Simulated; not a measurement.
# Ta3Ge: a trial structure relaxed, part 3 of 3

Aim: relax Ta3Ge from this start, Cu3Pd type (P4/mmm, No. 123), and see where it ends.

DFT PBE, scalar-relativistic, plane waves, PAW.

### Step 6. Changed: hubbard.sites [{species: Ta, l: d, u_eff: 3.0}], hubbard.double_counting fll

input.yaml reads:

```yaml
crystal:
  lattice:
    - [4.375060778, 0.0, 0.0]
    - [0.0, 4.375060778, 0.0]
    - [0.0, 0.0, 3.6227742421]
  atoms:
    - { symbol: Ta, position: [0.0, 0.5, 0.5] }
    - { symbol: Ta, position: [0.5, 0.0, 0.5] }
    - { symbol: Ta, position: [0.5, 0.5, 0.0] }
    - { symbol: Ge, position: [0.0, 0.0, 0.0] }
basis:
  ecutwfc: 420
kpoints:
  mp_grid: { grid: [10, 10, 14] }
hamiltonian:
  xc: pbe
  hubbard: { sites: [{ species: Ta, l: d, u_eff: 3.0 }], double_counting: fll }
scf:
  occupations: { method: gaussian, width: 0.1 }
output:
  forces: true
  eigenvalues: true
  stress: true
```

Launch:

```console
dft run input.yaml --threads 1 --pin off --max-ram 2560MiB --backend cpu --events-out ev --progress --plain --runs-dir out
```

The log of the run:

```text
Warning: RAYON_NUM_THREADS=1 ignored (pool sized by the plan → 1); use --threads N
Ta: projections on atomic orbitals take those of the free atom [Kr 4d10 4f14] 5s2 5p6 5d3 6s2, of charge +0.00 (hamiltonian.pseudopotentials.projection_atoms); the dataset's partial waves leave at most 6.0e-5 of an orbital's norm unspanned inside its sphere
Ge: projections on atomic orbitals take those of the free atom [Ar] 3d10 4s2 4p2, of charge +0.00 (hamiltonian.pseudopotentials.projection_atoms); the dataset's partial waves leave at most 1.2e-6 of an orbital's norm unspanned inside its sphere
Engine: dft, aarch64-unknown-linux-gnu
Pseudopotentials: kind: paw
Pseudopotential: Ta, paw, valence charge 13, recommended cutoff 420 eV (normal), Ta.paw
Pseudopotential: Ge, paw, valence charge 14, recommended cutoff 420 eV (normal), Ge.paw
Functional definition: PBE
  parameter kappa = 0.804
  parameter beta = 0.06672455060314922
  exchange = pbe_x(kappa = kappa, mu = beta*pi^2/3)
  correlation = pbe_c(beta = beta)
Crystal: 4 atoms, lattice volume = 69.344 Å³
Basis set: ecut = 420 eV, 1341 PW (Γ), exchange–correlation on 60×60×50 points (8 copies of the dense FFT grid, shifted against one another)
Bands: 32, of which v1, the nominal top of the filled ones, is band 27 counted from 1 (26 counted from 0)
Symmetry: 16 space group operations
Space group: P4/mmm (ITA 123), of the structure as read, at distance tolerance 4.1e-5 Å
k-points: 168 of 1400
Non-local potential: Ta, projectors of the file, l = 0: 3, l = 1: 2, l = 2: 2, l = 3: 1
Non-local potential: Ge, projectors of the file, l = 0: 2, l = 1: 2, l = 2: 3, l = 3: 1
PAW form: soft (Blöchl's): semilocal exchange-correlation on the pseudo side does not see the compensation charge
PAW one-centre angular grid: Ta, 590 points (default); XC on 64 Gauss nodes
PAW one-centre angular grid: Ge, 590 points (default); XC on 64 Gauss nodes
Initial density: superposition of atomic densities (chi_scale 0.1, normalization cell, long waves kept (reshape's long-wave potential 0.00 eV rms))
Initial wavefunctions: pseudopotential atomic-orbital guess
Functional: x = pbe(κ = 0.804, μ = 0.2195149727645171), c = pbe(β = 0.06672455060314922)
SCF iter   1: F=—  HF=-34081.931927 eV  |F-HF|=—  |Δ(HF+E_count)|=         —  Δρ=5.97e-2  dr2=4.62e0  ethr=3.10e-3  ⟨swp⟩=5.0  Hψ=21254  notcnv=0
preconditioner: auto → Kerker (q_TF=auto, 2.609 Å⁻¹)  [metal: Δε(μ)=0.009 eV  Ē_g=11.312 eV  σ=0.100 eV  W_gap=0.05  n_scr=18 (ndim 8)  ℏωp=24.0 eV  f_vac=0.000  D(μ)=3.36/eV (n_scr^D=30)]
SCF iter   2: F=—  HF=-34081.877986 eV  |F-HF|=—  |Δ(HF+E_count)|=   5.39e-2  Δρ=3.69e-2  dr2=1.70e0  ethr=3.10e-3  ⟨swp⟩=2.1  Hψ=9951  notcnv=0  defer=140
SCF iter   3: F=—  HF=-34081.802135 eV  |F-HF|=—  |Δ(HF+E_count)|=   7.59e-2  Δρ=1.33e-2  dr2=1.80e-1  ethr=3.10e-3  ⟨swp⟩=2.3  Hψ=8992  notcnv=0  defer=140
SCF iter   4: F=—  HF=-34081.722288 eV  |F-HF|=—  |Δ(HF+E_count)|=   7.98e-2  Δρ=3.34e-3  dr2=8.97e-3  ethr=3.39e-4  ⟨swp⟩=2.2  Hψ=9813  notcnv=0  defer=152
SCF iter   5: F=—  HF=-34081.723380 eV  |F-HF|=—  |Δ(HF+E_count)|=   1.09e-3  Δρ=1.21e-3  dr2=8.18e-4  ethr=1.69e-5  ⟨swp⟩=2.0  Hψ=7687  notcnv=0  defer=152
SCF iter   6: F=—  HF=-34081.723746 eV  |F-HF|=—  |Δ(HF+E_count)|=   3.66e-4  Δρ=2.83e-4  dr2=4.36e-5  ethr=1.54e-6  ⟨swp⟩=2.7  Hψ=9199  notcnv=0  defer=152
SCF iter   7: F=—  HF=-34081.723763 eV  |F-HF|=—  |Δ(HF+E_count)|=   1.72e-5  Δρ=8.22e-5  dr2=4.84e-6  ethr=8.22e-8  ⟨swp⟩=2.9  Hψ=10023  notcnv=0  defer=150
SCF iter   8: F=—  HF=-34081.723763 eV  |F-HF|=—  |Δ(HF+E_count)|=   1.36e-7  Δρ=2.24e-5  dr2=6.19e-7  ethr=9.13e-9  ⟨swp⟩=2.0  Hψ=6703  notcnv=0  defer=150
SCF iter   9: F=-34081.723763 eV  HF=-34081.723763 eV  |F-HF|=6.69e-9  |Δ(HF+E_count)|=   4.75e-8  Δρ=5.16e-6  dr2=1.84e-8  ethr=1.89e-10  ⟨swp⟩=9.2  Hψ=21043  notcnv=0
SCF 1 converged in 9 iterations: F = -34081.723763 eV  dr2 = 1.84e-8
SCF converged after 9 iterations
Free energy (F): -34081.723763 eV
Harris-Foulkes:  -34081.723763 eV  (|F-HF|=6.69e-9)
Internal energy: -34081.704799 eV  (E = F + TS)
E sigma→0 (E₀):  -34081.714281 eV
Entropy (-TS):   -0.018964 eV (-4.741 meV/atom)
Fermi energy:    18.269594 eV
--- Per-component energies (eV) ---
  E_band       = -365.369696
  E_kinetic    = 1212.109841
  E_local      = -3648.540732  (includes V_loc(G=0)·N_el)
  E_nonlocal   = 463.699018
  E_hartree    = 1469.436690
  E_xc         = -732.367746
  E_vxc        = -678.775078  (∫ρ·V_xc dr)
  E_hubbard    = 10.272173  (on-site DFT+U / exact-exchange correction)
  E_vhub       = 2.116398  (the Hubbard potential's part of the band-sum identity)
  E_paw        = -27211.440660  (= ΣΔE_a)
  E_vpaw       = -654.854275  (= ΣTr[D̂ρ^β])
  E_aug_tail   = 0.000782  (compensation charges beyond the density's cutoff)
  E_ewald      = -5644.874166
  E_smearing   = -0.018964  (= −TS)
  E_closure    = -0.000000  (closes the sum)
  Σ components = -34081.723763   (vs F -34081.723763, Δ=0.00e0)
--- Forces (eV/Å), atoms counted from 1 ---
  atom   1  Ta     0.00000000     0.00000000     0.00000000
  atom   2  Ta     0.00000000     0.00000000     0.00000000
  atom   3  Ta     0.00000000     0.00000000     0.00000000
  atom   4  Ge    -0.00000000    -0.00000000     0.00000000
  max |Σ_I F_I| component: 7.45e-29 eV/Å
--- Stress (GPa, compression-positive) ---
        2.423137       0.000000       0.000000
        0.000000       2.423137       0.000000
        0.000000       0.000000       5.080869
  P = ⅓ Tr σ = 3.3090 GPa (33.090 kbar)
--- Band table (eV; the first three rows and the last of 168) ---
  k-point 0: bands = ["-49.6813", "-49.6309", "-49.2206", "-16.5565", "-16.5565", "-16.4555", "-16.1660", "-16.1660", "-16.1597", "-15.4941", "-15.4510", "-15.4510", "-6.1632", "-6.1632", "-6.1612", "-6.1541", "-6.1442", "6.9702", "12.8970", "14.3439", "15.1029", "15.1162", "15.7367", "15.7367", "16.5885", "16.5885", "18.9612", "20.2914", "20.2914", "21.1789", "21.5582", "21.7938"]
  k-point 1: bands = ["-49.6805", "-49.6309", "-49.2215", "-16.5490", "-16.5490", "-16.4513", "-16.1639", "-16.1626", "-16.1626", "-15.5073", "-15.4628", "-15.4628", "-6.1629", "-6.1629", "-6.1608", "-6.1532", "-6.1441", "7.0405", "12.9772", "14.4387", "15.0572", "15.1545", "15.6584", "15.6584", "16.6234", "16.6234", "18.5809", "20.3792", "20.3792", "21.5796", "21.5882", "21.6721"]
  k-point 2: bands = ["-49.6782", "-49.6306", "-49.2242", "-16.5278", "-16.5278", "-16.4387", "-16.1756", "-16.1517", "-16.1517", "-15.5450", "-15.4976", "-15.4976", "-6.1621", "-6.1621", "-6.1596", "-6.1505", "-6.1440", "7.2484", "13.2062", "14.7175", "14.8502", "15.2669", "15.4606", "15.4606", "16.7201", "16.7201", "18.0326", "20.5600", "20.5600", "21.3376", "21.6754", "22.1665"]
  k-point 167: bands = ["-49.6491", "-49.6491", "-49.2458", "-16.6720", "-16.5677", "-16.5677", "-16.5488", "-16.1184", "-15.7850", "-15.5516", "-15.5516", "-15.3101", "-6.1691", "-6.1691", "-6.1570", "-6.1453", "-6.1333", "9.0868", "13.9284", "13.9284", "13.9576", "14.9896", "15.7906", "15.7906", "16.6671", "18.4007", "18.4007", "19.2813", "20.3193", "20.7529", "20.9558", "20.9558"]
Occupation matrices written to <dir>
```

It took 33 s on 1 thread of Arm Neoverse V1, shared host; peak memory 0.8 GiB.

| run | ending | energy change | pressure (GPa) | gap (eV) | force (eV/Å) | cycles | time |
| --- | --- | --- | --- | --- | --- | --- | --- |
| step 5 | converged | 0 | 0.0 | 0.00 | 0.00 | - | 1.9 min |
| variant | converged | +2.61 eV/atom (U changed: no physical gain or loss) | 3.3 | 0.00 | 0.00 | 9 | 33 s |

Changing the Hubbard U moves the energy by +2.61 eV/atom, and the pressure goes from 0.0 to 3.3 GPa. The U term adds an energy of its own, so the shift says nothing about which run is better.

### Step 7. Results

What follows sums up all 3 parts. Changes of volume or cell count from the first structure of part 1.

Formation energies count from the elements, computed with the same settings in runs not shown here.

| quantity | value |
| --- | --- |
| cell | a = 4.375 Å, b = 4.375 Å, c = 3.623 Å, α = 90.00°, β = 90.00°, γ = 90.00° |
| space group | P4/mmm (No. 123) |
| volume | 17.34 Å³/atom |
| gap on the mesh | none (metal) |
| formation energy from the elements | -0.101 eV/atom |

**Reading.** The space group stayed P4/mmm, and from the first guess the volume went from 16.95 to 17.34 Å³/atom. With -0.10 eV/atom it lies under the elements, which doesn't yet make it stable against other compounds of them. Spin-orbit coupling is left out for Ta.
